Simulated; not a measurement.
# Cr: a trial structure relaxed, part 2 of 2

Aim: relax Cr from this start, iodine type (Cmce, No. 64), and see where it ends.

DFT r2SCAN, scalar-relativistic, plane waves, PAW.

## (4) Relaxing cell and atoms

Contents of input.yaml:

```yaml
crystal:
  lattice:
    - [-1.4131993031, 1.4131993031, 1.4131993031]
    - [1.4131993031, -1.4131993031, 1.4131993031]
    - [1.4131993031, 1.4131993031, -1.4131993031]
  atoms:
    - { symbol: Cr, position: [0.0, 0.0, 0.0] }
basis:
  ecutwfc: 500
kpoints:
  mp_grid: { grid: [28, 28, 28] }
hamiltonian:
  xc: r2scan
scf:
  occupations: { method: gaussian, width: 0.1 }
output:
  forces: true
  stress: true
  eigenvalues: true
relax:
  adjacent_minimum: "off"
  f_tol: 0.01
  max_steps: 80
  cell: { stress_tol: 0.05 }
```

Output:

```text
Warning: RAYON_NUM_THREADS=4 ignored (pool sized by the plan → 4); use --threads N
Engine: dft, x86_64-unknown-linux-gnu
Pseudopotentials: kind: paw
Pseudopotential: Cr, paw, valence charge 14, recommended cutoff 500 eV (meta_gga), Cr.paw
Functional definition: r2SCAN
  parameter k0 = 0.174
  parameter k1 = 0.065
  parameter a1 = 4.9479
  exchange = r2scan_x(k0 = k0, k1 = k1, a1 = a1)
  correlation = r2scan_c
Crystal: 1 atoms, lattice volume = 11.289 Å³
Basis set: ecut = 500 eV, 321 PW (Γ), exchange–correlation on 72×72×72 points (64 copies of the dense FFT grid, shifted against one another)
Bands: 11, of which v1, the nominal top of the filled ones, is band 7 counted from 1 (6 counted from 0)
Symmetry: 48 space group operations
Space group: Im-3m (ITA 229), of the structure as read, at distance tolerance 2.2e-5 Å
k-points: 624 of 21952
Non-local potential: Cr, projectors of the file, l = 0: 3, l = 1: 2, l = 2: 3, l = 3: 1
PAW form: soft (Blöchl's): semilocal exchange-correlation on the pseudo side does not see the compensation charge
PAW frozen core: Cr, regenerated for the run's functional (the file was generated under x = pbe(κ = 0.804, μ = 0.2195149727645171), c = pbe(β = 0.06672455060314922))
PAW one-centre angular grid: Cr, 590 points (default); XC on 160 Gauss nodes
Initial density: superposition of atomic densities (neutral atoms: chi_scale 0, normalization atom), corrected by the library's trained network
Initial wavefunctions: pseudopotential atomic-orbital guess
Functional: x = r2scan, c = r2scan; τ floored in thin density (d = 2e-4 eV/Å³)
SCF iter   1: F=—  HF=-3382.458287 eV  |F-HF|=—  |Δ(HF+E_count)|=         —  Δρ=1.72e-2  dr2=2.38e-2  dr2_τ=1.16e-2  ethr=1.77e-3  ⟨swp⟩=4.1  Hψ=33312  notcnv=0
preconditioner: auto → none  [metal: Δε(μ)=0.010 eV  Ē_g=7.982 eV  σ=0.100 eV  W_gap=0.05  n_scr=0 (ndim 8)  ℏωp=27.1 eV  f_vac=0.000  D(μ)=0.52/eV (n_scr^D=0)]
SCF iter   2: F=—  HF=-3382.455307 eV  |F-HF|=—  |Δ(HF+E_count)|=   2.98e-3  Δρ=1.06e-2  dr2=7.80e-3  dr2_τ=5.30e-4  ethr=1.70e-4  ⟨swp⟩=2.9  Hψ=18530  notcnv=0  defer=40
SCF iter   3: F=—  HF=-3382.453317 eV  |F-HF|=—  |Δ(HF+E_count)|=   1.99e-3  Δρ=2.54e-3  dr2=1.22e-4  dr2_τ=1.39e-4  ethr=5.57e-5  ⟨swp⟩=2.6  Hψ=12342  notcnv=0  defer=40
SCF iter   4: F=—  HF=-3382.453650 eV  |F-HF|=—  |Δ(HF+E_count)|=   3.33e-4  Δρ=1.56e-4  dr2=1.67e-6  dr2_τ=7.39e-7  ethr=8.72e-7  ⟨swp⟩=2.0  Hψ=11190  notcnv=0  defer=40
SCF iter   5: F=—  HF=-3382.453648 eV  |F-HF|=—  |Δ(HF+E_count)|=   2.00e-6  Δρ=5.26e-5  dr2=1.65e-7  dr2_τ=1.13e-8  ethr=1.19e-8  ⟨swp⟩=2.1  Hψ=10411  notcnv=0  defer=40
SCF iter   6: F=-3382.453648 eV  HF=-3382.453648 eV  |F-HF|=1.99e-9  |Δ(HF+E_count)|=   1.13e-8  Δρ=9.70e-6  dr2=5.09e-9  dr2_τ=3.08e-10  ethr=7.14e-10  ⟨swp⟩=5.0  Hψ=27884  notcnv=0
SCF 1 converged in 6 iterations: F = -3382.453648 eV  dr2 = 5.09e-9
relax step   1: F+E_penalty+E_count = -3382.45364770 eV  Δ(F+E_penalty+E_count) = +0.000e0 eV  max|allowed force component| = 0.000e0 eV/Å  Δτ_max = 0.0000 Å  P = +0.889 GPa  Ω = 11.289 Å³  (6 SCF iters, dr2 threshold 1.00e-7 eV, accepted)
Crystal: 1 atoms, lattice volume = 11.318 Å³
Initial density: handed on by an earlier stage of this run
Initial wavefunctions: those handed on with the density
iter 1 solved again at ethr=1.29e-7 eV; its pass at ethr=3.10e-3 eV (dr2=1.80e-5 eV) is discarded
SCF iter   1: F=—  HF=-3382.453598 eV  |F-HF|=—  |Δ(HF+E_count)|=         —  Δρ=4.46e-4  dr2=1.91e-5  dr2_τ=9.61e-5  ethr=1.29e-7  ⟨swp⟩=2.1  Hψ=42094  notcnv=0
preconditioner: auto → none  [metal: Δε(μ)=0.011 eV  Ē_g=7.913 eV  σ=0.100 eV  W_gap=0.06  n_scr=0 (ndim 8)  ℏωp=27.0 eV  f_vac=0.000  D(μ)=0.59/eV (n_scr^D=0)]
SCF iter   2: F=—  HF=-3382.453726 eV  |F-HF|=—  |Δ(HF+E_count)|=   1.29e-4  Δρ=3.89e-4  dr2=9.60e-6  dr2_τ=5.06e-7  ethr=1.29e-7  ⟨swp⟩=2.0  Hψ=11273  notcnv=0
SCF iter   3: F=—  HF=-3382.453724 eV  |F-HF|=—  |Δ(HF+E_count)|=   2.62e-6  Δρ=1.18e-4  dr2=5.02e-7  dr2_τ=1.27e-7  ethr=6.86e-8  ⟨swp⟩=2.6  Hψ=9954  notcnv=0
SCF iter   4: F=—  HF=-3382.453725 eV  |F-HF|=—  |Δ(HF+E_count)|=   7.93e-7  Δρ=5.49e-5  dr2=2.11e-7  dr2_τ=5.25e-9  ethr=7.14e-10  ⟨swp⟩=5.1  Hψ=32565  notcnv=0
SCF iter   5: F=-3382.453725 eV  HF=-3382.453725 eV  |F-HF|=5.12e-9  |Δ(HF+E_count)|=   3.90e-8  Δρ=1.01e-5  dr2=6.75e-9  dr2_τ=5.28e-10  ethr=7.14e-10  ⟨swp⟩=4.9  Hψ=29629  notcnv=0
SCF 2 converged in 5 iterations: F = -3382.453725 eV  dr2 = 6.75e-9
relax step   2: F+E_penalty+E_count = -3382.45372454 eV  Δ(F+E_penalty+E_count) = -7.684e-5 eV  max|allowed force component| = 0.000e0 eV/Å  Δτ_max = 0.0000 Å  P = +0.168 GPa  Ω = 11.318 Å³  energy of the carried Pulay correction = -1.861e-5 eV  (5 SCF iters, dr2 threshold 1.00e-7 eV, accepted)
Crystal: 1 atoms, lattice volume = 11.325 Å³
iter 1 solved again at ethr=8.40e-9 eV; its pass at ethr=3.10e-3 eV (dr2=1.18e-6 eV) is discarded
SCF iter   1: F=—  HF=-3382.453717 eV  |F-HF|=—  |Δ(HF+E_count)|=         —  Δρ=1.14e-4  dr2=1.24e-6  dr2_τ=5.16e-6  ethr=8.40e-9  ⟨swp⟩=1.6  Hψ=40011  notcnv=0
preconditioner: auto → none  [metal: Δε(μ)=0.011 eV  Ē_g=7.911 eV  σ=0.100 eV  W_gap=0.06  n_scr=0 (ndim 8)  ℏωp=27.0 eV  f_vac=0.000  D(μ)=0.59/eV (n_scr^D=0)]
SCF iter   2: F=—  HF=-3382.453724 eV  |F-HF|=—  |Δ(HF+E_count)|=   6.85e-6  Δρ=9.57e-5  dr2=5.94e-7  dr2_τ=3.10e-8  ethr=8.40e-9  ⟨swp⟩=2.0  Hψ=11267  notcnv=0
SCF iter   3: F=-3382.453724 eV  HF=-3382.453724 eV  |F-HF|=3.03e-8  |Δ(HF+E_count)|=   1.65e-7  Δρ=2.69e-5  dr2=2.53e-8  dr2_τ=6.93e-9  ethr=5.06e-10  ⟨swp⟩=2.5  Hψ=24101  notcnv=0
SCF 3 converged in 3 iterations: F = -3382.453724 eV  dr2 = 2.53e-8
relax step   3: F+E_penalty+E_count = -3382.45372378 eV  Δ(F+E_penalty+E_count) = +7.624e-7 eV  max|allowed force component| = 0.000e0 eV/Å  Δτ_max = 0.0000 Å  P = -0.000 GPa  Ω = 11.325 Å³  energy of the carried Pulay correction = -2.297e-5 eV  (3 SCF iters, dr2 threshold 7.09e-8 eV, accepted)
Initial wavefunctions: pseudopotential atomic-orbital guess (no wavefunctions were taken with the density)
iter 1 solved again at ethr=4.04e-10 eV; its pass at ethr=3.10e-3 eV (dr2=5.66e-8 eV) is discarded
SCF iter   1: F=—  HF=-3382.453748 eV  |F-HF|=—  |Δ(HF+E_count)|=         —  Δρ=2.42e-5  dr2=1.93e-8  dr2_τ=8.84e-9  ethr=4.04e-10  ⟨swp⟩=3.0  Hψ=55520  notcnv=0
SCF iter   2: F=—  HF=-3382.453748 eV  |F-HF|=—  |Δ(HF+E_count)|=   1.73e-8  Δρ=9.68e-6  dr2=5.16e-9  dr2_τ=1.78e-9  ethr=1.38e-10  ⟨swp⟩=2.1  Hψ=10350  notcnv=0
SCF iter   3: F=—  HF=-3382.453748 eV  |F-HF|=—  |Δ(HF+E_count)|=   6.50e-9  Δρ=6.62e-6  dr2=1.93e-9  dr2_τ=4.91e-10  ethr=3.68e-11  ⟨swp⟩=2.0  Hψ=11113  notcnv=0
SCF iter   4: F=—  HF=-3382.453748 eV  |F-HF|=—  |Δ(HF+E_count)|=   1.88e-9  Δρ=8.82e-7  dr2=6.10e-11  dr2_τ=3.05e-12  ethr=1.38e-11  ⟨swp⟩=3.0  Hψ=11419  notcnv=0
SCF iter   5: F=-3382.453748 eV  HF=-3382.453748 eV  |F-HF|=9.09e-13  |Δ(HF+E_count)|=  1.27e-11  Δρ=8.82e-8  dr2=4.95e-13  dr2_τ=2.01e-14  ethr=1.00e-12  ⟨swp⟩=4.7  Hψ=23378  notcnv=0
SCF 4 converged in 5 iterations: F = -3382.453748 eV  dr2 = 4.95e-13
relax step   4: F+E_penalty+E_count = -3382.45374757 eV  Δ(F+E_penalty+E_count) = -2.379e-5 eV  max|allowed force component| = 0.000e0 eV/Å  Δτ_max = 0.0000 Å  P = +0.002 GPa  Ω = 11.325 Å³  stress off target by 1.59e-3 GPa  SCF on the basis re-selected at this cell (its energy is not comparable with the rows above)  (5 SCF iters)
basis re-selected at this cell: Δ(F+E_penalty+E_count) = -2.379e-5 eV, ΔP = +0.002 GPa vs the last step (what re-selecting the basis moved, of the pressure what is left beyond the Pulay correction that the steps carried, after the strain that the cell walked since its last selection, with what the two solves' SCF thresholds leave and, on support functions, any second-order correction that the steps lacked; it is no measure of the basis error at this ecutwfc). This SCF's stress stands 1.59e-3 GPa from its target on what of the cell is left free (relax.cell.stress_tol is 5.00e-2 GPa) and its largest allowed force component is 0.00e0 eV/Å (relax.f_tol is 1.00e-2 eV/Å): within both
SCF converged after 5 iterations
Free energy (F): -3382.453748 eV
Harris-Foulkes:  -3382.453748 eV  (|F-HF|=9.09e-13)
Internal energy: -3382.450816 eV  (E = F + TS)
E sigma→0 (E₀):  -3382.452282 eV
Entropy (-TS):   -0.002932 eV (-2.932 meV/atom)
Fermi energy:    19.818366 eV
--- Per-component energies (eV) ---
  E_band       = -156.307453
  E_kinetic    = 343.990278
  E_local      = -1154.649048  (includes V_loc(G=0)·N_el)
  E_nonlocal   = 78.437649
  E_hartree    = 505.422832
  E_xc         = -138.293219
  E_vxc        = -201.235691  (∫ρ·V_xc dr)
  E_paw        = -1202.004963  (= ΣΔE_a)
  E_vpaw       = -246.379173  (= ΣTr[D̂ρ^β])
  E_aug_tail   = 0.000233  (compensation charges beyond the density's cutoff)
  E_vtau       = 12.682603  (kinetic-family band-sum trace: ∫τ·v_τ [+ j·A + Jᵃ·Aᵃ] dr)
  E_ewald      = -1815.082250
  E_core_change = -0.272327  (= ΣΔE_core)
  E_smearing   = -0.002932  (= −TS)
  E_closure    = 0.000000  (closes the sum)
  Σ components = -3382.453748   (vs F -3382.453748, Δ=0.00e0)
--- Forces (eV/Å), atoms counted from 1 ---
  atom   1  Cr    -0.00000000     0.00000000     0.00000000
  max |Σ_I F_I| component: 1.25e-31 eV/Å
--- Stress (GPa, compression-positive) ---
        0.001587       0.000000       0.000000
        0.000000       0.001587       0.000000
       -0.000000       0.000000       0.001587
  P = ⅓ Tr σ = 0.0016 GPa (0.016 kbar)
--- Band table (eV; the first three rows and the last of 624) ---
  k-point 0: bands = ["-54.9946", "-24.4809", "-24.4809", "-24.4809", "11.3019", "18.7883", "18.7883", "18.7883", "21.2297", "21.2297", "43.1182"]
  k-point 1: bands = ["-54.9918", "-24.4943", "-24.4850", "-24.4810", "11.3620", "18.7645", "18.7846", "18.8290", "21.2015", "21.2311", "42.9651"]
  k-point 2: bands = ["-54.9833", "-24.5338", "-24.4970", "-24.4813", "11.5403", "18.6948", "18.7710", "18.9500", "21.1243", "21.2360", "42.5267"]
  k-point 623: bands = ["-54.6036", "-25.1793", "-25.1793", "-25.1793", "15.2505", "15.2505", "22.3580", "22.3580", "22.3580", "30.9984", "30.9984"]
--- Relaxed structure (3 steps of the walk, 3 accepted, 1 SCFs on fresh bases) ---
  F+E_penalty+E_count = -3382.45374757 eV   max|allowed force component| = 0.000e0 eV/Å   (the final SCF, on the basis selected at the relaxed cell)
  cell:  # Å, volume = 11.3252 Å³
    - [-1.4146906578471767, 1.4146906578471767, 1.4146906578471767]
    - [1.4146906578471767, -1.4146906578471767, 1.4146906578471767]
    - [1.4146906578471767, 1.4146906578471767, -1.4146906578471767]
  atoms:
    - { symbol: Cr, position: [0.0, 0.0, 0.0] }
```

It took 13 s on 4 threads of an x86-64 CPU, shared host; peak memory 0.57 GiB.

Relaxation path:

```csv
step,energy from step 1 (eV/cell),largest force component (eV/Å),pressure (GPa),volume (Å³)
1,0.0000,0.0000,0.89,11.29
2,-0.0001,0.0000,0.17,11.32
3,-0.0001,0.0000,0.00,11.33
4,-0.0001,0.0000,0.00,11.33
```

Step 1 is the start. Step 4 repeats the geometry before it on a plane-wave basis chosen anew for that cell, so its energy need not be comparable with the rows above.

Lengths and angles in the start's conventional setting:

|  | before | after | change |
| --- | --- | --- | --- |
| a (Å) | 2.826 | 2.829 | +0.1 % |
| b (Å) | 2.826 | 2.829 | +0.1 % |
| c (Å) | 2.826 | 2.829 | +0.1 % |
| volume (Å³/atom) | 11.29 | 11.33 | +0.3 % |
| shortest distance (Å) | 2.448 | 2.450 | +0.1 % |
| space group (0.01 Å) | Im-3m | Im-3m | same |

The run keeps the 48 symmetry operations of the start, so it could not have lowered the symmetry.

## (5) Results

The summary covers parts 1 to 2. Changes of volume or cell count from the first structure of part 1.

```
           quantity                                                                      value
cell (conventional)  a = 2.829 Å, b = 2.829 Å, c = 2.829 Å, α = 90.00°, β = 90.00°, γ = 90.00°
        space group                                                            Im-3m (No. 229)
             volume                                                              11.33 Å³/atom
    gap on the mesh                                                               none (metal)
```

**Reading.** The structure ended in another space group than at the start: Cmce to Im-3m. Other magnetic orders or occupations could lie lower; they were not searched in full. Some metallic runs here have no spin polarisation while others do, so their energies compare only roughly.
